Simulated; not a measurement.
# Hf2O3: one candidate structure, part 2 of 2

Where does Hf2O3 go from the start given, Ga3Ni2 type (P-3m1, No. 164)?

DFT PBE, scalar-relativistic, plane waves, PAW. Earlier steps stand in the parts before.

## (4) Relaxing cell and atoms

Input file input.yaml:

```yaml
crystal:
  lattice:
    - [3.7883002378, 0.0, 0.0]
    - [-1.8941501189, 3.2807642431, 0.0]
    - [0.0, 0.0, 4.5208751423]
  atoms:
    - { symbol: Hf, position: [0.3333333333, 0.6666666667, 0.2162343607] }
    - { symbol: Hf, position: [0.6666666667, 0.3333333333, 0.7837656393] }
    - { symbol: O, position: [0.0, 0.0, 0.0] }
    - { symbol: O, position: [0.3333333333, 0.6666666667, 0.7032090697] }
    - { symbol: O, position: [0.6666666667, 0.3333333333, 0.2967909303] }
basis:
  ecutwfc: 420
kpoints:
  mp_grid: { grid: [12, 12, 8] }
hamiltonian:
  xc: pbe
scf:
  occupations: { method: gaussian, width: 0.1 }
output:
  forces: true
  stress: true
  eigenvalues: true
relax:
  adjacent_minimum: "off"
  f_tol: 0.01
  max_steps: 80
  cell: { stress_tol: 0.05 }
```

Run with:

```bash
$ dft run input.yaml --threads 1 --pin off --max-ram 2560MiB --backend cpu --events-out ev --progress --plain --runs-dir out
```

What it wrote:

```text
Warning: RAYON_NUM_THREADS=1 ignored (pool sized by the plan → 1); use --threads N
Engine: dft, x86_64-unknown-linux-gnu
Pseudopotentials: kind: paw
Pseudopotential: Hf, paw, valence charge 26, recommended cutoff 420 eV (normal), Hf.paw
Pseudopotential: O, paw, valence charge 6, recommended cutoff 420 eV (normal), O.paw
Functional definition: PBE
  parameter kappa = 0.804
  parameter beta = 0.06672455060314922
  exchange = pbe_x(kappa = kappa, mu = beta*pi^2/3)
  correlation = pbe_c(beta = beta)
Crystal: 5 atoms, lattice volume = 56.188 Å³
Basis set: ecut = 420 eV, 1107 PW (Γ), exchange–correlation on 54×54×64 points (8 copies of the dense FFT grid, shifted against one another)
Bands: 42, of which v1, the nominal top of the filled ones, is band 35 counted from 1 (34 counted from 0)
Symmetry: 12 space group operations
Space group: P-3m1 (ITA 164), of the structure as read, at distance tolerance 3.8e-5 Å
k-points: 131 of 1152
Non-local potential: Hf, projectors of the file, l = 0: 3, l = 1: 2, l = 2: 2, l = 3: 3
Non-local potential: O, projectors of the file, l = 0: 2, l = 1: 2, l = 2: 1
PAW form: soft (Blöchl's): semilocal exchange-correlation on the pseudo side does not see the compensation charge
PAW one-centre angular grid: Hf, 590 points (default); XC on 64 Gauss nodes
PAW one-centre angular grid: O, 110 points (default); XC on 64 Gauss nodes
Initial density: superposition of atomic densities (neutral atoms: chi_scale 0, normalization atom), corrected by the library's trained network
Initial wavefunctions: pseudopotential atomic-orbital guess
Functional: x = pbe(κ = 0.804, μ = 0.2195149727645171), c = pbe(β = 0.06672455060314922)
SCF iter   1: F=—  HF=-33151.084260 eV  |F-HF|=—  |Δ(HF+E_count)|=         —  Δρ=7.83e-3  dr2=4.17e-2  ethr=1.77e-3  ⟨swp⟩=5.2  Hψ=17530  notcnv=0
preconditioner: auto → LDOS  [metal: Δε(μ)=0.024 eV  Ē_g=18.139 eV  σ=0.100 eV  W_gap=0.14  n_scr=22 (ndim 8)  ℏωp=40.2 eV  f_vac=0.025  D(μ)=1.87/eV (n_scr^D=20)  β→1.0]
SCF iter   2: F=—  HF=-33151.081220 eV  |F-HF|=—  |Δ(HF+E_count)|=   3.04e-3  Δρ=4.96e-3  dr2=1.14e-2  ethr=5.95e-5  ⟨swp⟩=2.3  Hψ=10229  notcnv=0  defer=211
SCF iter   3: F=—  HF=-33151.080273 eV  |F-HF|=—  |Δ(HF+E_count)|=   9.47e-4  Δρ=2.35e-3  dr2=3.12e-3  ethr=1.62e-5  ⟨swp⟩=2.0  Hψ=10275  notcnv=0  defer=211
SCF iter   4: F=—  HF=-33151.079486 eV  |F-HF|=—  |Δ(HF+E_count)|=   7.87e-4  Δρ=9.17e-4  dr2=4.96e-4  ethr=4.46e-6  ⟨swp⟩=2.0  Hψ=8902  notcnv=0  defer=211
SCF iter   5: F=—  HF=-33151.079394 eV  |F-HF|=—  |Δ(HF+E_count)|=   9.20e-5  Δρ=2.47e-4  dr2=3.49e-5  ethr=7.09e-7  ⟨swp⟩=2.0  Hψ=8683  notcnv=0  defer=211
SCF iter   6: F=—  HF=-33151.079417 eV  |F-HF|=—  |Δ(HF+E_count)|=   2.33e-5  Δρ=7.43e-5  dr2=4.43e-6  ethr=4.99e-8  ⟨swp⟩=2.0  Hψ=9903  notcnv=0  defer=209
SCF iter   7: F=—  HF=-33151.079418 eV  |F-HF|=—  |Δ(HF+E_count)|=   3.45e-7  Δρ=2.85e-5  dr2=3.34e-7  ethr=6.33e-9  ⟨swp⟩=2.2  Hψ=9208  notcnv=0  defer=209
SCF iter   8: F=-33151.079418 eV  HF=-33151.079418 eV  |F-HF|=7.17e-9  |Δ(HF+E_count)|=   2.54e-8  Δρ=5.60e-6  dr2=8.69e-9  ethr=1.43e-10  ⟨swp⟩=9.5  Hψ=26925  notcnv=0
SCF 1 converged in 8 iterations: F = -33151.079418 eV  dr2 = 8.69e-9
relax step   1: F+E_penalty+E_count = -33151.07941781 eV  Δ(F+E_penalty+E_count) = +0.000e0 eV  max|allowed force component| = 1.410e-2 eV/Å  Δτ_max = 0.0000 Å  P = -0.253 GPa  Ω = 56.188 Å³  (8 SCF iters, dr2 threshold 1.00e-7 eV, accepted)
Crystal: 5 atoms, lattice volume = 56.114 Å³
Initial density: handed on by an earlier stage of this run
Initial wavefunctions: those handed on with the density
iter 1 solved again at ethr=1.73e-8 eV; its pass at ethr=3.10e-3 eV (dr2=1.21e-5 eV) is discarded
SCF iter   1: F=—  HF=-33151.079799 eV  |F-HF|=—  |Δ(HF+E_count)|=         —  Δρ=1.77e-4  dr2=1.08e-5  ethr=1.73e-8  ⟨swp⟩=2.0  Hψ=24200  notcnv=0
preconditioner: auto → LDOS  [metal: Δε(μ)=0.022 eV  Ē_g=18.156 eV  σ=0.100 eV  W_gap=0.12  n_scr=22 (ndim 8)  ℏωp=40.3 eV  f_vac=0.039  D(μ)=1.86/eV (n_scr^D=20)  β→1.0]
SCF iter   2: F=—  HF=-33151.079820 eV  |F-HF|=—  |Δ(HF+E_count)|=   2.16e-5  Δρ=1.04e-4  dr2=6.24e-6  ethr=1.54e-8  ⟨swp⟩=2.0  Hψ=9970  notcnv=0
SCF iter   3: F=-33151.079819 eV  HF=-33151.079819 eV  |F-HF|=1.74e-7  |Δ(HF+E_count)|=   1.69e-6  Δρ=2.05e-5  dr2=2.53e-7  ethr=4.21e-10  ⟨swp⟩=4.4  Hψ=28158  notcnv=0
SCF 2 converged in 3 iterations: F = -33151.079819 eV  dr2 = 2.53e-7
relax step   2: F+E_penalty+E_count = -33151.07981855 eV  Δ(F+E_penalty+E_count) = -4.007e-4 eV  max|allowed force component| = 5.492e-3 eV/Å  Δτ_max = 0.0010 Å  P = +0.055 GPa  Ω = 56.114 Å³  energy of the carried Pulay correction = +3.250e-4 eV  (3 SCF iters, dr2 threshold 2.95e-7 eV, accepted)
Crystal: 5 atoms, lattice volume = 56.124 Å³
iter 1 solved again at ethr=1.63e-8 eV; its pass at ethr=3.10e-3 eV (dr2=1.14e-5 eV) is discarded
SCF iter   1: F=—  HF=-33151.079766 eV  |F-HF|=—  |Δ(HF+E_count)|=         —  Δρ=1.24e-4  dr2=1.08e-5  ethr=1.63e-8  ⟨swp⟩=2.0  Hψ=22380  notcnv=0
preconditioner: auto → LDOS  [metal: Δε(μ)=0.022 eV  Ē_g=18.155 eV  σ=0.100 eV  W_gap=0.12  n_scr=22 (ndim 8)  ℏωp=40.3 eV  f_vac=0.039  D(μ)=1.85/eV (n_scr^D=20)  β→1.0]
SCF iter   2: F=—  HF=-33151.079784 eV  |F-HF|=—  |Δ(HF+E_count)|=   1.74e-5  Δρ=1.00e-4  dr2=7.55e-6  ethr=1.55e-8  ⟨swp⟩=2.0  Hψ=9857  notcnv=0
SCF iter   3: F=—  HF=-33151.079781 eV  |F-HF|=—  |Δ(HF+E_count)|=   2.29e-6  Δρ=1.57e-5  dr2=2.09e-7  ethr=1.08e-8  ⟨swp⟩=2.0  Hψ=9842  notcnv=0
SCF iter   4: F=—  HF=-33151.079781 eV  |F-HF|=—  |Δ(HF+E_count)|=   2.09e-8  Δρ=4.78e-6  dr2=1.84e-8  ethr=2.98e-10  ⟨swp⟩=2.0  Hψ=9459  notcnv=0
SCF iter   5: F=-33151.079781 eV  HF=-33151.079781 eV  |F-HF|=6.77e-9  |Δ(HF+E_count)|=   1.50e-9  Δρ=2.54e-6  dr2=2.51e-9  ethr=2.46e-11  ⟨swp⟩=5.1  Hψ=22405  notcnv=0
SCF 3 converged in 5 iterations: F = -33151.079781 eV  dr2 = 2.51e-9
relax step   3: F+E_penalty+E_count = -33151.07978128 eV  Δ(F+E_penalty+E_count) = +3.727e-5 eV  max|allowed force component| = 7.684e-3 eV/Å  Δτ_max = 0.0006 Å  P = +0.008 GPa  Ω = 56.124 Å³  energy of the carried Pulay correction = +2.807e-4 eV  (5 SCF iters, dr2 threshold 1.72e-8 eV, accepted)
Initial wavefunctions: pseudopotential atomic-orbital guess (no wavefunctions were taken with the density)
iter 1 solved again at ethr=2.42e-8 eV; its pass at ethr=3.10e-3 eV (dr2=1.70e-5 eV) is discarded
SCF iter   1: F=—  HF=-33151.079491 eV  |F-HF|=—  |Δ(HF+E_count)|=         —  Δρ=1.63e-5  dr2=3.59e-8  ethr=2.42e-8  ⟨swp⟩=4.1  Hψ=34497  notcnv=0
SCF iter   2: F=—  HF=-33151.079508 eV  |F-HF|=—  |Δ(HF+E_count)|=   1.67e-5  Δρ=1.33e-5  dr2=4.57e-8  ethr=5.13e-11  ⟨swp⟩=3.2  Hψ=14339  notcnv=0
SCF iter   3: F=—  HF=-33151.079508 eV  |F-HF|=—  |Δ(HF+E_count)|=   6.06e-9  Δρ=6.32e-6  dr2=7.55e-9  ethr=5.13e-11  ⟨swp⟩=2.0  Hψ=10095  notcnv=0
SCF iter   4: F=—  HF=-33151.079508 eV  |F-HF|=—  |Δ(HF+E_count)|=   3.46e-9  Δρ=3.84e-6  dr2=2.71e-9  ethr=1.08e-11  ⟨swp⟩=2.0  Hψ=9454  notcnv=0
SCF iter   5: F=—  HF=-33151.079508 eV  |F-HF|=—  |Δ(HF+E_count)|=   2.34e-9  Δρ=1.72e-6  dr2=5.66e-10  ethr=3.87e-12  ⟨swp⟩=2.0  Hψ=10104  notcnv=0
SCF iter   6: F=—  HF=-33151.079508 eV  |F-HF|=—  |Δ(HF+E_count)|=  2.69e-10  Δρ=6.91e-7  dr2=8.07e-11  ethr=1.00e-12  ⟨swp⟩=2.7  Hψ=9411  notcnv=0
SCF iter   7: F=-33151.079508 eV  HF=-33151.079508 eV  |F-HF|=1.46e-11  |Δ(HF+E_count)|=  8.00e-11  Δρ=2.99e-8  dr2=9.03e-13  ethr=1.00e-12  ⟨swp⟩=4.6  Hψ=20762  notcnv=0
SCF 4 converged in 7 iterations: F = -33151.079508 eV  dr2 = 9.03e-13
relax step   4: F+E_penalty+E_count = -33151.07950765 eV  Δ(F+E_penalty+E_count) = +2.736e-4 eV  max|allowed force component| = 7.672e-3 eV/Å  Δτ_max = 0.0000 Å  P = -0.001 GPa  Ω = 56.124 Å³  stress off target by 5.17e-2 GPa  SCF on the basis re-selected at this cell (its energy is not comparable with the rows above)  (7 SCF iters)
basis re-selected at this cell: Δ(F+E_penalty+E_count) = +2.736e-4 eV, ΔP = -0.008 GPa vs the last step (what re-selecting the basis moved, of the pressure what is left beyond the Pulay correction that the steps carried, after the strain that the cell walked since its last selection, with what the two solves' SCF thresholds leave and, on support functions, any second-order correction that the steps lacked; it is no measure of the basis error at this ecutwfc). This SCF's stress stands 5.17e-2 GPa from its target on what of the cell is left free (relax.cell.stress_tol is 5.00e-2 GPa) and its largest allowed force component is 7.67e-3 eV/Å (relax.f_tol is 1.00e-2 eV/Å): not within both, so this SCF does not close the relaxation
Crystal: 5 atoms, lattice volume = 56.126 Å³
iter 1 solved again at ethr=4.26e-9 eV; its pass at ethr=3.10e-3 eV (dr2=2.98e-6 eV) is discarded
SCF iter   1: F=—  HF=-33151.079486 eV  |F-HF|=—  |Δ(HF+E_count)|=         —  Δρ=6.82e-5  dr2=2.99e-6  ethr=4.26e-9  ⟨swp⟩=2.1  Hψ=22714  notcnv=0
SCF iter   2: F=—  HF=-33151.079504 eV  |F-HF|=—  |Δ(HF+E_count)|=   1.80e-5  Δρ=4.08e-5  dr2=1.55e-6  ethr=4.26e-9  ⟨swp⟩=2.0  Hψ=10119  notcnv=0
SCF iter   3: F=—  HF=-33151.079504 eV  |F-HF|=—  |Δ(HF+E_count)|=   3.91e-7  Δρ=1.05e-5  dr2=5.12e-8  ethr=2.22e-9  ⟨swp⟩=2.0  Hψ=9842  notcnv=0
SCF iter   4: F=-33151.079504 eV  HF=-33151.079504 eV  |F-HF|=4.29e-10  |Δ(HF+E_count)|=   8.19e-9  Δρ=2.94e-6  dr2=2.48e-9  ethr=9.56e-12  ⟨swp⟩=3.8  Hψ=25324  notcnv=0
SCF 5 converged in 4 iterations: F = -33151.079504 eV  dr2 = 2.48e-9
relax step   5: F+E_penalty+E_count = -33151.07950366 eV  Δ(F+E_penalty+E_count) = +3.991e-6 eV  max|allowed force component| = 2.448e-3 eV/Å  Δτ_max = 0.0002 Å  P = -0.005 GPa  Ω = 56.126 Å³  energy of the carried Pulay correction = -9.533e-6 eV  (4 SCF iters, dr2 threshold 6.69e-9 eV, accepted)
iter 1 solved again at ethr=2.39e-8 eV; its pass at ethr=3.10e-3 eV (dr2=1.68e-5 eV) is discarded
SCF iter   1: F=—  HF=-33151.079509 eV  |F-HF|=—  |Δ(HF+E_count)|=         —  Δρ=9.96e-6  dr2=2.16e-8  ethr=2.39e-8  ⟨swp⟩=4.1  Hψ=34490  notcnv=0
SCF iter   2: F=—  HF=-33151.079526 eV  |F-HF|=—  |Δ(HF+E_count)|=   1.72e-5  Δρ=1.14e-5  dr2=2.68e-8  ethr=3.09e-11  ⟨swp⟩=3.3  Hψ=14803  notcnv=0
SCF iter   3: F=—  HF=-33151.079526 eV  |F-HF|=—  |Δ(HF+E_count)|=   1.47e-8  Δρ=6.17e-6  dr2=6.45e-9  ethr=3.09e-11  ⟨swp⟩=2.5  Hψ=8283  notcnv=0
SCF iter   4: F=—  HF=-33151.079526 eV  |F-HF|=—  |Δ(HF+E_count)|=   5.08e-9  Δρ=3.55e-6  dr2=2.58e-9  ethr=9.22e-12  ⟨swp⟩=2.3  Hψ=8945  notcnv=0
SCF iter   5: F=—  HF=-33151.079526 eV  |F-HF|=—  |Δ(HF+E_count)|=   2.18e-9  Δρ=4.34e-7  dr2=8.40e-11  ethr=3.68e-12  ⟨swp⟩=2.0  Hψ=9757  notcnv=0
SCF iter   6: F=-33151.079526 eV  HF=-33151.079526 eV  |F-HF|=7.28e-12  |Δ(HF+E_count)|=  1.46e-11  Δρ=8.71e-8  dr2=3.65e-12  ethr=1.00e-12  ⟨swp⟩=5.4  Hψ=24253  notcnv=0
SCF 6 converged in 6 iterations: F = -33151.079526 eV  dr2 = 3.65e-12
relax step   6: F+E_penalty+E_count = -33151.07952644 eV  Δ(F+E_penalty+E_count) = -2.278e-5 eV  max|allowed force component| = 2.372e-3 eV/Å  Δτ_max = 0.0000 Å  P = -0.005 GPa  Ω = 56.126 Å³  stress off target by 2.06e-2 GPa  SCF on the basis re-selected at this cell (its energy is not comparable with the rows above)  (6 SCF iters)
basis re-selected at this cell: Δ(F+E_penalty+E_count) = -2.278e-5 eV, ΔP = +0.000 GPa vs the last step (what re-selecting the basis moved, of the pressure what is left beyond the Pulay correction that the steps carried, after the strain that the cell walked since its last selection, with what the two solves' SCF thresholds leave and, on support functions, any second-order correction that the steps lacked; it is no measure of the basis error at this ecutwfc). This SCF's stress stands 2.06e-2 GPa from its target on what of the cell is left free (relax.cell.stress_tol is 5.00e-2 GPa) and its largest allowed force component is 2.37e-3 eV/Å (relax.f_tol is 1.00e-2 eV/Å): within both
SCF converged after 6 iterations
Free energy (F): -33151.079526 eV
Harris-Foulkes:  -33151.079526 eV  (|F-HF|=7.28e-12)
Internal energy: -33151.070256 eV  (E = F + TS)
E sigma→0 (E₀):  -33151.074891 eV
Entropy (-TS):   -0.009270 eV (-1.854 meV/atom)
Fermi energy:    21.012312 eV
--- Per-component energies (eV) ---
  E_band       = 212.871942
  E_kinetic    = 1375.478528
  E_local      = -10857.177445  (includes V_loc(G=0)·N_el)
  E_nonlocal   = -2344.595267
  E_hartree    = 5054.656813
  E_xc         = -822.325308
  E_vxc        = -816.768629  (∫ρ·V_xc dr)
  E_paw        = -14326.651209  (= ΣΔE_a)
  E_vpaw       = 2746.613726  (= ΣTr[D̂ρ^β])
  E_aug_tail   = 0.007405  (compensation charges beyond the density's cutoff)
  E_ewald      = -11230.463774
  E_smearing   = -0.009270  (= −TS)
  E_closure    = 0.000000  (closes the sum)
  Σ components = -33151.079526   (vs F -33151.079526, Δ=0.00e0)
--- Forces (eV/Å), atoms counted from 1 ---
  atom   1  Hf    -0.00000000    -0.00000000    -0.00237224
  atom   2  Hf     0.00000000     0.00000000     0.00237224
  atom   3  O      0.00000000     0.00000000     0.00000000
  atom   4  O     -0.00000000    -0.00000000    -0.00035462
  atom   5  O      0.00000000     0.00000000     0.00035462
  max |Σ_I F_I| component: 4.63e-18 eV/Å
--- Stress (GPa, compression-positive) ---
        0.003061      -0.000000       0.000000
       -0.000000       0.003061       0.000000
        0.000000       0.000000      -0.020586
  P = ⅓ Tr σ = -0.0048 GPa (-0.048 kbar)
--- Band table (eV; the first three rows and the last of 131) ---
  k-point 0: bands = ["-42.4613", "-42.3599", "-11.6028", "-11.2607", "-11.2607", "-10.9461", "-10.9461", "-10.8434", "-1.0923", "-0.1343", "1.6254", "7.6249", "7.6687", "7.6687", "7.6846", "7.6846", "7.6861", "7.6919", "7.6919", "7.6960", "7.6977", "7.6977", "7.7042", "7.7069", "7.7358", "12.6001", "12.6001", "13.6352", "13.6352", "14.2561", "14.7290", "16.3420", "16.5816", "16.5816", "19.6916", "19.6916", "21.6620", "23.2661", "24.3599", "24.3599", "25.1605", "26.2090"]
  k-point 1: bands = ["-42.4593", "-42.3618", "-11.5868", "-11.2534", "-11.2534", "-10.9533", "-10.9533", "-10.8826", "-1.0038", "-0.0993", "1.6182", "7.6304", "7.6654", "7.6654", "7.6781", "7.6781", "7.6863", "7.6925", "7.6997", "7.6997", "7.7031", "7.7031", "7.7039", "7.7120", "7.7414", "12.5091", "12.5091", "13.6800", "13.6800", "13.8669", "14.6667", "16.0963", "16.5389", "16.5389", "19.9221", "19.9221", "21.9459", "23.7495", "24.3736", "24.3736", "25.4434", "26.1687"]
  k-point 2: bands = ["-42.4541", "-42.3670", "-11.5387", "-11.2343", "-11.2343", "-10.9859", "-10.9722", "-10.9722", "-0.7737", "-0.0265", "1.6008", "7.6460", "7.6602", "7.6602", "7.6711", "7.6711", "7.6870", "7.6883", "7.7032", "7.7097", "7.7097", "7.7138", "7.7138", "7.7145", "7.7624", "12.3280", "12.3280", "13.1128", "13.7388", "13.7388", "14.3291", "15.6871", "16.4787", "16.4787", "20.4893", "20.4893", "22.5926", "24.3699", "24.3699", "24.9162", "25.8805", "26.0759"]
  k-point 130: bands = ["-42.4055", "-42.4055", "-11.6977", "-11.6977", "-11.4148", "-11.0364", "-10.8307", "-10.8307", "0.5011", "0.5011", "1.1756", "7.6402", "7.6402", "7.6576", "7.6576", "7.6714", "7.6829", "7.6918", "7.6918", "7.7083", "7.7111", "7.7111", "7.7254", "7.7272", "7.7272", "11.6372", "11.6372", "13.0857", "13.8454", "13.8454", "15.3941", "15.8700", "16.3821", "16.3821", "20.8848", "22.1214", "23.3570", "23.6088", "23.6088", "24.5235", "24.5235", "25.5828"]
--- Relaxed structure (4 steps of the walk, 4 accepted, 2 SCFs on fresh bases) ---
  F+E_penalty+E_count = -33151.07952644 eV   max|allowed force component| = 2.372e-3 eV/Å   (the final SCF, on the basis selected at the relaxed cell)
  cell:  # Å, volume = 56.1260 Å³
    - [3.7881297486173127, 2.4604885781286707e-34, -3.17482397177893e-35]
    - [-1.8940648743086563, 3.2806165951341524, -1.1664015113459815e-33]
    - [-3.7887659040253853e-35, -1.629169338730916e-33, 4.516313651245628]
  atoms:
    - { symbol: Hf, position: [0.3333333333333333, 0.6666666666666666, 0.21630464958548873] }
    - { symbol: Hf, position: [0.6666666666666666, 0.3333333333333333, 0.7836953504145112] }
    - { symbol: O, position: [1.493071116950752e-35, 2.3236880591372086e-36, 0.0] }
    - { symbol: O, position: [0.3333333333333333, 0.6666666666666666, 0.7036149590619087] }
    - { symbol: O, position: [0.6666666666666666, 0.3333333333333333, 0.29638504093809104] }
```

Run time: 51 s. Hardware: 1 thread of Intel Xeon 6975P-C (Granite Rapids), shared host; peak memory 0.57 GiB.

Step by step:

```
step  energy from step 1 (eV/cell)  largest force component (eV/Å)  pressure (GPa)  volume (Å³)
   1                        0.0000                          0.0141           -0.25        56.19
   2                       -0.0004                          0.0055            0.05        56.11
   3                       -0.0004                          0.0077            0.01        56.12
   4                       -0.0001                          0.0077            0.00        56.12
   5                       -0.0001                          0.0024            0.00        56.13
   6                       -0.0001                          0.0024            0.00        56.13
```

Step 1 is the start. Steps 4, 6 each repeat the geometry before them on a plane-wave basis chosen anew, so the energy can jump there without any move.

|  | before | after | change |
| --- | --- | --- | --- |
| a (Å) | 3.788 | 3.788 | 0.0 % |
| b (Å) | 3.788 | 3.788 | 0.0 % |
| c (Å) | 4.521 | 4.516 | -0.1 % |
| volume (Å³/atom) | 11.24 | 11.23 | -0.1 % |
| shortest distance (Å) | 2.202 | 2.201 | 0.0 % |
| space group (0.01 Å) | P-3m1 | P-3m1 | same |

Forces and stress were held to the start's 12 operations: a distortion of lower symmetry was not tested.

## (5) Changing settings: ecutwfc 550 eV, mp_grid.grid [8, 8, 5]

Input file input.yaml:

```yaml
crystal:
  lattice:
    - [3.7881297486, 0.0, 0.0]
    - [-1.8940648743, 3.2806165951, 0.0]
    - [0.0, 0.0, 4.5163136512]
  atoms:
    - { symbol: Hf, position: [0.3333333333, 0.6666666667, 0.2163046496] }
    - { symbol: Hf, position: [0.6666666667, 0.3333333333, 0.7836953504] }
    - { symbol: O, position: [0.0, 0.0, 0.0] }
    - { symbol: O, position: [0.3333333333, 0.6666666667, 0.7036149591] }
    - { symbol: O, position: [0.6666666667, 0.3333333333, 0.2963850409] }
basis:
  ecutwfc: "550 eV"
kpoints:
  mp_grid: { grid: [8, 8, 5] }
hamiltonian:
  xc: pbe
scf:
  occupations: { method: gaussian, width: 0.1 }
output:
  forces: true
  eigenvalues: true
  stress: true
```

Run with:

```bash
$ dft run input.yaml --threads 1 --pin off --max-ram 2560MiB --backend cpu --events-out ev --progress --plain --runs-dir out
```

What it wrote, cut to the lines that bear on the results:

```text
Warning: RAYON_NUM_THREADS=1 ignored (pool sized by the plan → 1); use --threads N
[...]
Pseudopotentials: kind: paw
Pseudopotential: Hf, paw, valence charge 26, recommended cutoff 420 eV (normal), Hf.paw
Pseudopotential: O, paw, valence charge 6, recommended cutoff 420 eV (normal), O.paw
Functional definition: PBE
[...]
Crystal: 5 atoms, lattice volume = 56.126 Å³
Basis set: ecut = 550 eV, 1643 PW (Γ), exchange–correlation on 60×60×72 points (8 copies of the dense FFT grid, shifted against one another)
Bands: 42, of which v1, the nominal top of the filled ones, is band 35 counted from 1 (34 counted from 0)
Symmetry: 12 space group operations
Space group: P-3m1 (ITA 164), of the structure as read, at distance tolerance 3.8e-5 Å
k-points: 40 of 320
[...]
SCF iter   1: F=—  HF=-33151.109798 eV  |F-HF|=—  |Δ(HF+E_count)|=         —  Δρ=7.94e-3  dr2=4.18e-2  ethr=1.77e-3  ⟨swp⟩=5.2  Hψ=5365  notcnv=0
[...]
SCF iter   8: F=-33151.105078 eV  HF=-33151.105078 eV  |F-HF|=2.26e-10  |Δ(HF+E_count)|=   2.09e-8  Δρ=3.94e-6  dr2=5.49e-9  ethr=1.43e-10  ⟨swp⟩=8.6  Hψ=7132  notcnv=0
[...]
SCF converged after 8 iterations
Free energy (F): -33151.105078 eV
[...]
E sigma→0 (E₀):  -33151.101932 eV
Entropy (-TS):   -0.006292 eV (-1.258 meV/atom)
Fermi energy:    21.042335 eV
[...]
--- Forces (eV/Å), atoms counted from 1 ---
  atom   1  Hf    -0.00000000    -0.00000000    -0.03220358
  atom   2  Hf     0.00000000     0.00000000     0.03220358
  atom   3  O      0.00000000    -0.00000000     0.00000000
  atom   4  O      0.00000000    -0.00000000     0.01612680
  atom   5  O      0.00000000     0.00000000    -0.01612680
[...]
--- Stress (GPa, compression-positive) ---
       -0.449109       0.000000       0.000000
       -0.000000      -0.449109      -0.000000
        0.000000      -0.000000       0.645135
  P = ⅓ Tr σ = -0.0844 GPa (-0.844 kbar)
--- Band table (eV; the first three rows and the last of 40) ---
[...]
```

Wall time 3.9 s (1 thread of Intel Xeon 6975P-C (Granite Rapids), shared host); peak memory 0.45 GiB.

```
    run     ending  energy change  pressure (GPa)  gap (eV)  force (eV/Å)  cycles   time
 step 4  converged              0             0.0      0.00          0.00       -   51 s
variant  converged  -5.1 meV/atom            -0.1      0.00          0.03       8  3.9 s
```

Changing the cutoff and k-point mesh moves the energy by -5.1 meV/atom, and the largest force goes from 0.00 to 0.03 eV/Å. More than one kind of setting changed, and this run alone doesn't tell their shares apart. 

## (6) Results

This closing draws on all 2 parts. Changes of volume or cell count from the first structure of part 1.

Formation energies count from the elements, computed with the same settings in runs not shown here.

| quantity | value |
| --- | --- |
| cell | a = 3.788 Å, b = 3.788 Å, c = 4.516 Å, α = 90.00°, β = 90.00°, γ = 120.00° |
| space group | P-3m1 (No. 164) |
| volume | 11.23 Å³/atom |
| gap on the mesh | none (metal) |
| formation energy from the elements | -2.689 eV/atom |

In words: The space group stayed P-3m1, and from the first guess the volume went from 11.86 to 11.23 Å³/atom. With -2.69 eV/atom it lies under the elements, which doesn't yet make it stable against other compounds of them. The runs treat Hf without spin-orbit coupling.
